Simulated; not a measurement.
# BiRu2: a trial structure relaxed

Aim: relax BiRu2 from this start, AlB2 type (P6/mmm, No. 191), and see where it ends.

Program: an electronic-structure code. Level of theory: DFT PBE, scalar-relativistic, plane waves, PAW. These are calculated values, not measurements.

1 further run of the same task is left out (it didn't finish).

### Step 1. The structure to begin with

The structure is hexagonal, space group P6/mmm (No. 191). Conventional cell: a = 3.845 Å, b = 3.845 Å, c = 4.152 Å, α = 90.00°, β = 90.00°, γ = 120.00°. Bi (site symmetry 6/mmm) has 12 Ru at 3.04 Å as nearest neighbours. Ru (site symmetry -6m2) is surrounded by 3 Ru at 2.22 Å.

As a file:

```
Bi Ru
1.0
     3.84521    0.00000    0.00000
    -1.92261    3.33005    0.00000
     0.00000    0.00000    4.15181
Bi Ru
1 2
Direct
  0.00000 0.00000 0.00000
  0.33333 0.66667 0.50000
  0.66667 0.33333 0.50000
```

This is candidate A: AlB2 type (P6/mmm, No. 191).

### Step 2. Quick check of gap, pressure and forces (candidate A)

Contents of input.yaml:

```yaml
crystal:
  lattice:
    - [3.8452111622, 0.0, 0.0]
    - [-1.9226055811, 3.3300505494, 0.0]
    - [0.0, 0.0, 4.1518060721]
  atoms:
    - { symbol: Bi, position: [0.0, 0.0, 0.0] }
    - { symbol: Ru, position: [0.3333333333, 0.6666666667, 0.5] }
    - { symbol: Ru, position: [0.6666666667, 0.3333333333, 0.5] }
basis:
  ecutwfc: 420
kpoints:
  mp_grid: { grid: [6, 6, 4] }
hamiltonian:
  xc: pbe
scf:
  occupations: { method: gaussian, width: 0.1 }
  lower_state_search: "off"
output:
  forces: true
  stress: true
  eigenvalues: true
```

Launch:

```sh
$ dft run input.yaml --threads 1 --pin off --max-ram 2560MiB --backend cpu --events-out ev --progress --plain --runs-dir out
```

Log, shortened:

```text
Warning: RAYON_NUM_THREADS=1 ignored (pool sized by the plan → 1); use --threads N
[...]
Pseudopotentials: kind: paw
Pseudopotential: Bi, paw, valence charge 15, recommended cutoff 420 eV (normal), Bi.paw
Pseudopotential: Ru, paw, valence charge 16, recommended cutoff 420 eV (normal), Ru.paw
Functional definition: PBE
[...]
Crystal: 3 atoms, lattice volume = 53.163 Å³
Basis set: ecut = 420 eV, 1045 PW (Γ), exchange–correlation on 54×54×60 points (8 copies of the dense FFT grid, shifted against one another)
Bands: 29, of which v1, the nominal top of the filled ones, is band 24 counted from 1 (23 counted from 0)
Symmetry: 24 space group operations
Space group: P6/mmm (ITA 191), of the structure as read, at distance tolerance 3.8e-5 Å
[...]
SCF iter   7: F=-24150.402050 eV  HF=-24150.402050 eV  |F-HF|=2.55e-9  |Δ(HF+E_count)|=   2.19e-8  Δρ=7.48e-6  dr2=2.46e-8  ethr=2.13e-10  ⟨swp⟩=6.9  Hψ=2401  notcnv=0
[...]
SCF converged after 7 iterations
Free energy (F): -24150.402050 eV
[...]
E sigma→0 (E₀):  -24150.393473 eV
Entropy (-TS):   -0.017154 eV (-5.718 meV/atom)
Fermi energy:    19.411089 eV
[...]
--- Forces (eV/Å), atoms counted from 1 ---
  atom   1  Bi    -0.00000000     0.00000000     0.00000000
  atom   2  Ru     0.00000000     0.00000000     0.00000000
  atom   3  Ru    -0.00000000    -0.00000000     0.00000000
[...]
--- Stress (GPa, compression-positive) ---
       49.071526       0.000000       0.000000
        0.000000      49.071526       0.000000
        0.000000       0.000000      11.643318
  P = ⅓ Tr σ = 36.5955 GPa (365.955 kbar)
--- Band table (eV; the first three rows and the last of 21) ---
[...]
```

Wall time 1.7 s (1 thread of Intel Xeon 6975P-C (Granite Rapids), shared host); peak memory 0.36 GiB.

The probe gives pressure 36.6 GPa, largest force 0.00 eV/Å, gap on this mesh none (metal). With stress or forces this large, a rough relaxation on a coarse mesh goes ahead of the careful one.

### Step 3. A loose first relaxation (candidate A)

Changes to input.yaml since step 2:

```diff
@@ -22 +22,6 @@
   eigenvalues: true
+relax:
+  adjacent_minimum: "off"
+  f_tol: 0.04
+  max_steps: 70
+  cell: { stress_tol: 0.4 }
```

Launch:

```sh
$ dft run input.yaml --threads 1 --pin off --max-ram 2560MiB --backend cpu --events-out ev --progress --plain --runs-dir out
```

Log:

```text
Warning: RAYON_NUM_THREADS=1 ignored (pool sized by the plan → 1); use --threads N
Engine: dft, x86_64-unknown-linux-gnu
Pseudopotentials: kind: paw
Pseudopotential: Bi, paw, valence charge 15, recommended cutoff 420 eV (normal), Bi.paw
Pseudopotential: Ru, paw, valence charge 16, recommended cutoff 420 eV (normal), Ru.paw
Functional definition: PBE
  parameter kappa = 0.804
  parameter beta = 0.06672455060314922
  exchange = pbe_x(kappa = kappa, mu = beta*pi^2/3)
  correlation = pbe_c(beta = beta)
Crystal: 3 atoms, lattice volume = 53.163 Å³
Basis set: ecut = 420 eV, 1045 PW (Γ), exchange–correlation on 54×54×60 points (8 copies of the dense FFT grid, shifted against one another)
Bands: 29, of which v1, the nominal top of the filled ones, is band 24 counted from 1 (23 counted from 0)
Symmetry: 24 space group operations
Space group: P6/mmm (ITA 191), of the structure as read, at distance tolerance 3.8e-5 Å
k-points: 21 of 144
Non-local potential: Bi, projectors of the file, l = 0: 2, l = 1: 2, l = 2: 2, l = 3: 2
Non-local potential: Ru, projectors of the file, l = 0: 3, l = 1: 2, l = 2: 2, l = 3: 1
PAW form: soft (Blöchl's): semilocal exchange-correlation on the pseudo side does not see the compensation charge
PAW one-centre angular grid: Bi, 590 points (default); XC on 64 Gauss nodes
PAW one-centre angular grid: Ru, 590 points (default); XC on 64 Gauss nodes
Initial density: superposition of atomic densities (neutral atoms: chi_scale 0, normalization atom), corrected by the library's trained network
Initial wavefunctions: pseudopotential atomic-orbital guess
Functional: x = pbe(κ = 0.804, μ = 0.2195149727645171), c = pbe(β = 0.06672455060314922)
SCF iter   1: F=—  HF=-24150.425704 eV  |F-HF|=—  |Δ(HF+E_count)|=         —  Δρ=1.11e-2  dr2=7.22e-2  ethr=1.77e-3  ⟨swp⟩=5.5  Hψ=2295  notcnv=0
preconditioner: auto → Kerker (q_TF=auto, 2.673 Å⁻¹)  [metal: Δε(μ)=0.020 eV  Ē_g=13.104 eV  σ=0.100 eV  W_gap=0.12  n_scr=20 (ndim 8)  ℏωp=28.4 eV  f_vac=0.000  D(μ)=3.45/eV (n_scr^D=28)]
SCF iter   2: F=—  HF=-24150.409384 eV  |F-HF|=—  |Δ(HF+E_count)|=   1.63e-2  Δρ=5.64e-3  dr2=2.37e-2  ethr=1.54e-4  ⟨swp⟩=1.0  Hψ=778  notcnv=0
SCF iter   3: F=—  HF=-24150.402235 eV  |F-HF|=—  |Δ(HF+E_count)|=   7.15e-3  Δρ=1.10e-3  dr2=8.50e-4  ethr=5.04e-5  ⟨swp⟩=2.4  Hψ=912  notcnv=0
SCF iter   4: F=—  HF=-24150.402052 eV  |F-HF|=—  |Δ(HF+E_count)|=   1.83e-4  Δρ=2.34e-4  dr2=3.25e-5  ethr=1.81e-6  ⟨swp⟩=2.0  Hψ=1004  notcnv=0
SCF iter   5: F=—  HF=-24150.402051 eV  |F-HF|=—  |Δ(HF+E_count)|=   1.28e-6  Δρ=7.42e-5  dr2=4.44e-6  ethr=6.91e-8  ⟨swp⟩=2.0  Hψ=901  notcnv=0
SCF iter   6: F=—  HF=-24150.402050 eV  |F-HF|=—  |Δ(HF+E_count)|=   7.16e-7  Δρ=2.47e-5  dr2=3.23e-7  ethr=9.46e-9  ⟨swp⟩=2.0  Hψ=818  notcnv=0
SCF iter   7: F=-24150.402050 eV  HF=-24150.402050 eV  |F-HF|=2.55e-9  |Δ(HF+E_count)|=   2.23e-8  Δρ=7.48e-6  dr2=2.46e-8  ethr=2.13e-10  ⟨swp⟩=6.9  Hψ=2404  notcnv=0
SCF 1 converged in 7 iterations: F = -24150.402050 eV  dr2 = 2.46e-8
relax step   1: F+E_penalty+E_count = -24150.40205010 eV  Δ(F+E_penalty+E_count) = +0.000e0 eV  max|allowed force component| = 1.357e-16 eV/Å  Δτ_max = 0.0000 Å  P = +36.595 GPa  Ω = 53.163 Å³  (7 SCF iters, dr2 threshold 1.00e-7 eV, accepted)
Crystal: 3 atoms, lattice volume = 59.261 Å³
Basis set: ecut = 420 eV, 1167 PW (Γ), exchange–correlation on 54×54×60 points (8 copies of the dense FFT grid, shifted against one another)
Initial density: handed on by an earlier stage of this run
Initial wavefunctions: those handed on with the density
iter 1 solved again at ethr=1.47e-5 eV; its pass at ethr=3.10e-3 eV (dr2=6.90e-3 eV) is discarded
SCF iter   1: F=—  HF=-24151.404696 eV  |F-HF|=—  |Δ(HF+E_count)|=         —  Δρ=4.72e-3  dr2=7.05e-3  ethr=1.47e-5  ⟨swp⟩=1.2  Hψ=3470  notcnv=0
preconditioner: auto → Kerker (q_TF=auto, 2.625 Å⁻¹)  [metal: Δε(μ)=0.008 eV  Ē_g=12.419 eV  σ=0.100 eV  W_gap=0.04  n_scr=20 (ndim 8)  ℏωp=26.9 eV  f_vac=0.000  D(μ)=5.19/eV (n_scr^D=70)]
SCF iter   2: F=—  HF=-24151.405884 eV  |F-HF|=—  |Δ(HF+E_count)|=   1.19e-3  Δρ=2.56e-3  dr2=2.23e-3  ethr=1.47e-5  ⟨swp⟩=1.0  Hψ=610  notcnv=0
SCF iter   3: F=—  HF=-24151.406434 eV  |F-HF|=—  |Δ(HF+E_count)|=   5.51e-4  Δρ=4.70e-4  dr2=1.72e-4  ethr=4.74e-6  ⟨swp⟩=2.5  Hψ=983  notcnv=0
SCF iter   4: F=—  HF=-24151.406477 eV  |F-HF|=—  |Δ(HF+E_count)|=   4.33e-5  Δρ=1.35e-4  dr2=1.59e-5  ethr=3.66e-7  ⟨swp⟩=2.0  Hψ=767  notcnv=0
SCF iter   5: F=—  HF=-24151.406476 eV  |F-HF|=—  |Δ(HF+E_count)|=   1.37e-6  Δρ=3.92e-5  dr2=1.29e-6  ethr=3.38e-8  ⟨swp⟩=2.1  Hψ=861  notcnv=0
SCF iter   6: F=-24151.406476 eV  HF=-24151.406476 eV  |F-HF|=8.62e-9  |Δ(HF+E_count)|=   1.16e-7  Δρ=9.13e-6  dr2=3.59e-8  ethr=6.38e-10  ⟨swp⟩=6.0  Hψ=2734  notcnv=0
SCF 2 converged in 6 iterations: F = -24151.406476 eV  dr2 = 3.59e-8
relax step   2: F+E_penalty+E_count = -24151.40647600 eV  Δ(F+E_penalty+E_count) = -1.004e0 eV  max|allowed force component| = 1.480e-16 eV/Å  Δτ_max = 0.0000 Å  P = +9.014 GPa  Ω = 59.261 Å³  energy of the carried Pulay correction = -2.705e-3 eV  (6 SCF iters, dr2 threshold 3.00e-7 eV, accepted)
Crystal: 3 atoms, lattice volume = 60.377 Å³
Basis set: ecut = 420 eV, 1177 PW (Γ), exchange–correlation on 54×54×60 points (8 copies of the dense FFT grid, shifted against one another)
iter 1 solved again at ethr=1.36e-5 eV; its pass at ethr=3.10e-3 eV (dr2=6.38e-3 eV) is discarded
SCF iter   1: F=—  HF=-24151.588805 eV  |F-HF|=—  |Δ(HF+E_count)|=         —  Δρ=3.48e-3  dr2=6.23e-3  ethr=1.36e-5  ⟨swp⟩=2.0  Hψ=3386  notcnv=0
preconditioner: auto → Kerker (q_TF=auto, 2.617 Å⁻¹)  [metal: Δε(μ)=0.026 eV  Ē_g=12.263 eV  σ=0.100 eV  W_gap=0.15  n_scr=20 (ndim 8)  ℏωp=26.6 eV  f_vac=0.000  D(μ)=6.52/eV (n_scr^D=82)]
SCF iter   2: F=—  HF=-24151.588724 eV  |F-HF|=—  |Δ(HF+E_count)|=   8.18e-5  Δρ=1.89e-3  dr2=2.20e-3  ethr=1.32e-5  ⟨swp⟩=1.0  Hψ=610  notcnv=0
SCF iter   3: F=—  HF=-24151.588749 eV  |F-HF|=—  |Δ(HF+E_count)|=   2.54e-5  Δρ=4.14e-4  dr2=2.10e-4  ethr=4.69e-6  ⟨swp⟩=2.0  Hψ=659  notcnv=0
SCF iter   4: F=—  HF=-24151.588685 eV  |F-HF|=—  |Δ(HF+E_count)|=   6.36e-5  Δρ=1.23e-4  dr2=1.31e-5  ethr=4.46e-7  ⟨swp⟩=2.0  Hψ=706  notcnv=0
SCF iter   5: F=—  HF=-24151.588685 eV  |F-HF|=—  |Δ(HF+E_count)|=   5.82e-7  Δρ=3.20e-5  dr2=7.60e-7  ethr=2.79e-8  ⟨swp⟩=2.0  Hψ=825  notcnv=0
SCF iter   6: F=-24151.588685 eV  HF=-24151.588685 eV  |F-HF|=2.36e-8  |Δ(HF+E_count)|=   6.79e-8  Δρ=1.05e-5  dr2=4.03e-8  ethr=6.38e-10  ⟨swp⟩=5.8  Hψ=2578  notcnv=0
SCF 3 converged in 6 iterations: F = -24151.588685 eV  dr2 = 4.03e-8
relax step   3: F+E_penalty+E_count = -24151.58868478 eV  Δ(F+E_penalty+E_count) = -1.822e-1 eV  max|allowed force component| = 1.480e-16 eV/Å  Δτ_max = 0.0000 Å  P = +2.117 GPa  Ω = 60.377 Å³  energy of the carried Pulay correction = -3.367e-3 eV  (6 SCF iters, dr2 threshold 3.00e-7 eV, accepted)
[... from here on, the SCF cycles and remarks between the steps are left out ...]
relax step   4: F+E_penalty+E_count = -24151.65748527 eV  Δ(F+E_penalty+E_count) = -6.880e-2 eV  max|allowed force component| = 1.264e-16 eV/Å  Δτ_max = 0.0000 Å  P = -0.653 GPa  Ω = 59.677 Å³  energy of the carried Pulay correction = -3.355e-3 eV  (6 SCF iters, dr2 threshold 3.00e-7 eV, accepted)
relax step   5: F+E_penalty+E_count = -24151.66897075 eV  Δ(F+E_penalty+E_count) = -1.149e-2 eV  max|allowed force component| = 7.710e-17 eV/Å  Δτ_max = 0.0000 Å  P = -0.209 GPa  Ω = 58.792 Å³  energy of the carried Pulay correction = -3.106e-3 eV  (6 SCF iters, dr2 threshold 3.00e-7 eV, accepted)
relax step   6: F+E_penalty+E_count = -24151.70385519 eV  Δ(F+E_penalty+E_count) = -3.488e-2 eV  max|allowed force component| = 3.855e-17 eV/Å  Δτ_max = 0.0000 Å  P = +0.239 GPa  Ω = 57.026 Å³  energy of the carried Pulay correction = -2.607e-3 eV  (6 SCF iters, dr2 threshold 3.00e-7 eV, accepted)
relax step   7: F+E_penalty+E_count = -24151.76396646 eV  Δ(F+E_penalty+E_count) = -6.011e-2 eV  max|allowed force component| = 2.621e-17 eV/Å  Δτ_max = 0.0000 Å  P = +0.562 GPa  Ω = 55.273 Å³  energy of the carried Pulay correction = -2.083e-3 eV  (6 SCF iters, dr2 threshold 3.00e-7 eV, accepted)
relax step   8: F+E_penalty+E_count = -24151.75221140 eV  Δ(F+E_penalty+E_count) = +1.176e-2 eV  max|allowed force component| = 3.469e-17 eV/Å  Δτ_max = 0.0000 Å  P = +1.360 GPa  Ω = 53.545 Å³  energy of the carried Pulay correction = -1.549e-3 eV  (6 SCF iters, dr2 threshold 3.00e-7 eV, rejected (line search))
relax step   9: F+E_penalty+E_count = -24151.77958653 eV  Δ(F+E_penalty+E_count) = -1.562e-2 eV  max|allowed force component| = 2.853e-17 eV/Å  Δτ_max = 0.0000 Å  P = -0.346 GPa  Ω = 54.818 Å³  energy of the carried Pulay correction = -1.995e-3 eV  (7 SCF iters, accepted)
relax step  10: F+E_penalty+E_count = -24151.77982864 eV  Δ(F+E_penalty+E_count) = -2.421e-4 eV  max|allowed force component| = 1.927e-17 eV/Å  Δτ_max = 0.0000 Å  P = +0.010 GPa  Ω = 54.650 Å³  energy of the carried Pulay correction = -1.929e-3 eV  (6 SCF iters, dr2 threshold 3.00e-7 eV, accepted)
relax step  11: F+E_penalty+E_count = -24151.80619918 eV  Δ(F+E_penalty+E_count) = -2.637e-2 eV  max|allowed force component| = 2.236e-17 eV/Å  Δτ_max = 0.0000 Å  P = +1.015 GPa  Ω = 54.650 Å³  stress off target by 1.46e0 GPa  SCF on the basis re-selected at this cell (its energy is not comparable with the rows above)  (6 SCF iters)
relax step  12: F+E_penalty+E_count = -24151.80781024 eV  Δ(F+E_penalty+E_count) = -1.611e-3 eV  max|allowed force component| = 3.007e-17 eV/Å  Δτ_max = 0.0000 Å  P = +0.088 GPa  Ω = 54.843 Å³  energy of the carried Pulay correction = -9.187e-5 eV  (6 SCF iters, dr2 threshold 3.00e-7 eV, accepted)
iter 1 solved again at ethr=4.09e-8 eV; its pass at ethr=3.10e-3 eV (dr2=1.92e-5 eV) is discarded
SCF iter   1: F=—  HF=-24151.807840 eV  |F-HF|=—  |Δ(HF+E_count)|=         —  Δρ=3.74e-5  dr2=3.37e-8  ethr=4.09e-8  ⟨swp⟩=4.2  Hψ=4098  notcnv=0
preconditioner: auto → Kerker (q_TF=auto, 2.659 Å⁻¹)  [metal: Δε(μ)=0.037 eV  Ē_g=12.536 eV  σ=0.100 eV  W_gap=0.21  n_scr=20 (ndim 8)  ℏωp=27.9 eV  f_vac=0.000  D(μ)=4.26/eV (n_scr^D=44)]
SCF iter   2: F=—  HF=-24151.807869 eV  |F-HF|=—  |Δ(HF+E_count)|=   2.83e-5  Δρ=1.89e-5  dr2=7.92e-9  ethr=7.16e-11  ⟨swp⟩=2.9  Hψ=1210  notcnv=0
iter 3 did not close the SCF: its close was put off for the readings that it lacked (scf_convergence_deferred on its scf_iter line)
SCF iter   3: F=-24151.807869 eV  HF=-24151.807869 eV  |F-HF|=1.30e-9  |Δ(HF+E_count)|=   5.09e-7  Δρ=1.10e-6  dr2=8.83e-11  ethr=1.69e-11  ⟨swp⟩=2.3  Hψ=1059  notcnv=0
iter 4 did not close the SCF: its close was put off for the readings that it lacked (scf_convergence_deferred on its scf_iter line)
SCF iter   4: F=-24151.807869 eV  HF=-24151.807869 eV  |F-HF|=7.28e-12  |Δ(HF+E_count)|=   1.38e-9  Δρ=1.54e-7  dr2=1.16e-11  ethr=1.00e-12  ⟨swp⟩=1.0  Hψ=611  notcnv=0
iter 5 did not close the SCF: its close was put off for the readings that it lacked (scf_convergence_deferred on its scf_iter line)
SCF iter   5: F=-24151.807869 eV  HF=-24151.807869 eV  |F-HF|=0.00e0  |Δ(HF+E_count)|=    0.00e0  Δρ=3.86e-8  dr2=1.16e-12  ethr=1.00e-12  ⟨swp⟩=1.0  Hψ=609  notcnv=0
iter 6 did not close the SCF: its close was put off for the readings that it lacked (scf_convergence_deferred on its scf_iter line)
SCF iter   6: F=-24151.807869 eV  HF=-24151.807869 eV  |F-HF|=0.00e0  |Δ(HF+E_count)|=  3.64e-12  Δρ=6.93e-9  dr2=4.18e-14  ethr=1.00e-12  ⟨swp⟩=1.0  Hψ=609  notcnv=0
SCF iter   7: F=-24151.807869 eV  HF=-24151.807869 eV  |F-HF|=1.09e-11  |Δ(HF+E_count)|=  7.28e-12  Δρ=1.70e-9  dr2=1.77e-15  ethr=1.00e-12  ⟨swp⟩=1.7  Hψ=1319  notcnv=0
SCF 13 converged in 7 iterations: F = -24151.807869 eV  dr2 = 1.77e-15
relax step  13: F+E_penalty+E_count = -24151.80786920 eV  Δ(F+E_penalty+E_count) = -5.895e-5 eV  max|allowed force component| = 2.853e-17 eV/Å  Δτ_max = 0.0000 Å  P = +0.085 GPa  Ω = 54.843 Å³  stress off target by 1.51e-1 GPa  SCF on the basis re-selected at this cell (its energy is not comparable with the rows above)  (7 SCF iters)
basis re-selected at this cell: Δ(F+E_penalty+E_count) = -5.895e-5 eV, ΔP = -0.002 GPa vs the last step (what re-selecting the basis moved, of the pressure what is left beyond the Pulay correction that the steps carried, after the strain that the cell walked since its last selection, with what the two solves' SCF thresholds leave and, on support functions, any second-order correction that the steps lacked; it is no measure of the basis error at this ecutwfc). This SCF's stress stands 1.51e-1 GPa from its target on what of the cell is left free (relax.cell.stress_tol is 4.00e-1 GPa) and its largest allowed force component is 2.85e-17 eV/Å (relax.f_tol is 4.00e-2 eV/Å): within both
SCF converged after 7 iterations
Free energy (F): -24151.807869 eV
Harris-Foulkes:  -24151.807869 eV  (|F-HF|=1.09e-11)
Internal energy: -24151.786578 eV  (E = F + TS)
E sigma→0 (E₀):  -24151.797223 eV
Entropy (-TS):   -0.021291 eV (-7.097 meV/atom)
Fermi energy:    18.412390 eV
--- Per-component energies (eV) ---
  E_band       = -236.436054
  E_kinetic    = 1335.202384
  E_local      = -4255.191800  (includes V_loc(G=0)·N_el)
  E_nonlocal   = 1253.835814
  E_hartree    = 1393.081839
  E_xc         = -530.611977
  E_vxc        = -620.538845  (∫ρ·V_xc dr)
  E_paw        = -17589.283296  (= ΣΔE_a)
  E_vpaw       = -735.906510  (= ΣTr[D̂ρ^β])
  E_aug_tail   = -0.000775  (compensation charges beyond the density's cutoff)
  E_ewald      = -5758.818767
  E_smearing   = -0.021291  (= −TS)
  E_closure    = -0.000000  (closes the sum)
  Σ components = -24151.807869   (vs F -24151.807869, Δ=0.00e0)
--- Forces (eV/Å), atoms counted from 1 ---
  atom   1  Bi    -0.00000000     0.00000000     0.00000000
  atom   2  Ru    -0.00000000     0.00000000     0.00000000
  atom   3  Ru     0.00000000    -0.00000000     0.00000000
  max |Σ_I F_I| component: 4.63e-18 eV/Å
--- Stress (GPa, compression-positive) ---
        0.052350       0.000000      -0.000000
        0.000000       0.052350      -0.000000
       -0.000000      -0.000000       0.151159
  P = ⅓ Tr σ = 0.0853 GPa (0.853 kbar)
--- Band table (eV; the first three rows and the last of 21) ---
  k-point 0: bands = ["-54.1127", "-53.9410", "-24.4458", "-24.4458", "-23.9619", "-23.8289", "-23.8289", "-23.8107", "-4.6924", "-4.4760", "-4.4760", "-4.4601", "-4.4601", "5.4105", "14.1384", "14.1384", "14.7656", "16.2404", "16.2404", "16.4242", "16.4242", "16.8574", "18.4374", "18.4374", "18.5532", "21.0931", "21.8354", "21.8354", "23.2469"]
  k-point 1: bands = ["-54.1106", "-53.9391", "-24.4417", "-24.4417", "-24.0003", "-23.8421", "-23.8266", "-23.8266", "-4.5466", "-4.5262", "-4.5262", "-4.4608", "-4.4608", "6.2834", "13.9668", "14.7330", "14.7330", "15.6395", "15.6395", "16.4600", "16.4600", "17.6106", "17.6106", "17.7403", "17.9500", "20.3132", "22.1964", "22.1964", "24.6883"]
  k-point 2: bands = ["-54.1084", "-53.9372", "-24.4376", "-24.4376", "-24.0384", "-23.8734", "-23.8243", "-23.8243", "-4.5757", "-4.5757", "-4.4616", "-4.4616", "-4.3998", "7.8702", "11.4063", "15.1567", "15.1567", "16.0689", "16.0689", "16.1650", "16.1650", "16.4940", "16.4940", "18.2184", "19.5005", "21.9234", "22.4389", "22.4389", "23.4065"]
  k-point 20: bands = ["-54.0233", "-54.0233", "-24.5154", "-24.1332", "-24.1332", "-23.9558", "-23.9558", "-23.7420", "-4.5769", "-4.5769", "-4.4444", "-4.4444", "-4.3920", "7.9546", "12.3292", "14.0272", "14.0272", "15.4571", "15.4571", "16.4748", "16.5641", "18.3195", "18.3195", "18.4609", "20.1092", "20.1900", "20.1900", "20.7403", "20.7403"]
--- Relaxed structure (11 steps of the walk, 10 accepted, 2 SCFs on fresh bases) ---
  F+E_penalty+E_count = -24151.80786920 eV   max|allowed force component| = 2.853e-17 eV/Å   (the final SCF, on the basis selected at the relaxed cell)
  cell:  # Å, volume = 54.8427 Å³
    - [4.398457322072344, -3.28251512757049e-34, 0.0]
    - [-2.199228661036172, 3.8091757783763223, 0.0]
    - [0.0, 0.0, 3.2733139571295857]
  atoms:
    - { symbol: Bi, position: [-1.081367360793264e-35, -3.4540261301494074e-35, 0.0] }
    - { symbol: Ru, position: [0.3333333333333333, 0.6666666666666666, 0.5] }
    - { symbol: Ru, position: [0.6666666666666666, 0.3333333333333333, 0.5] }
```

Run time: 28 s. Hardware: 1 thread of Intel Xeon 6975P-C (Granite Rapids), shared host; peak memory 0.37 GiB.

The steps of the relaxation:

| step | energy from step 1 (eV/cell) | largest force component (eV/Å) | pressure (GPa) | volume (Å³) |
| --- | --- | --- | --- | --- |
| 1 | 0.0000 | 0.0000 | 36.60 | 53.16 |
| 2 | -1.0044 | 0.0000 | 9.01 | 59.26 |
| 3 | -1.1866 | 0.0000 | 2.12 | 60.38 |
| 4 | -1.2554 | 0.0000 | -0.65 | 59.68 |
| 5 | -1.2669 | 0.0000 | -0.21 | 58.79 |
| 6 | -1.3018 | 0.0000 | 0.24 | 57.03 |
| 7 | -1.3619 | 0.0000 | 0.56 | 55.27 |
| 8 | -1.3502 | 0.0000 | 1.36 | 53.54 |
| 9 | -1.3775 | 0.0000 | -0.35 | 54.82 |
| 10 | -1.3778 | 0.0000 | 0.01 | 54.65 |
| 11 | -1.4041 | 0.0000 | 1.02 | 54.65 |
| 12 | -1.4058 | 0.0000 | 0.09 | 54.84 |
| 13 | -1.4058 | 0.0000 | 0.09 | 54.84 |

Step 1 is the start. Steps 11, 13 each repeat the geometry before them on a plane-wave basis chosen anew, so the energy can jump there without any move. Step 8 was tried and not accepted.

|  | before | after | change |
| --- | --- | --- | --- |
| a (Å) | 3.845 | 4.398 | +14.4 % |
| b (Å) | 3.845 | 4.398 | +14.4 % |
| c (Å) | 4.152 | 3.273 | -21.2 % |
| volume (Å³/atom) | 17.72 | 18.28 | +3.2 % |
| shortest distance (Å) | 2.220 | 2.539 | +14.4 % |
| space group (0.01 Å) | P6/mmm | P6/mmm | same |

The run keeps the 24 symmetry operations of the start, so it could not have lowered the symmetry.

(Part 1 of 3 ends here.)
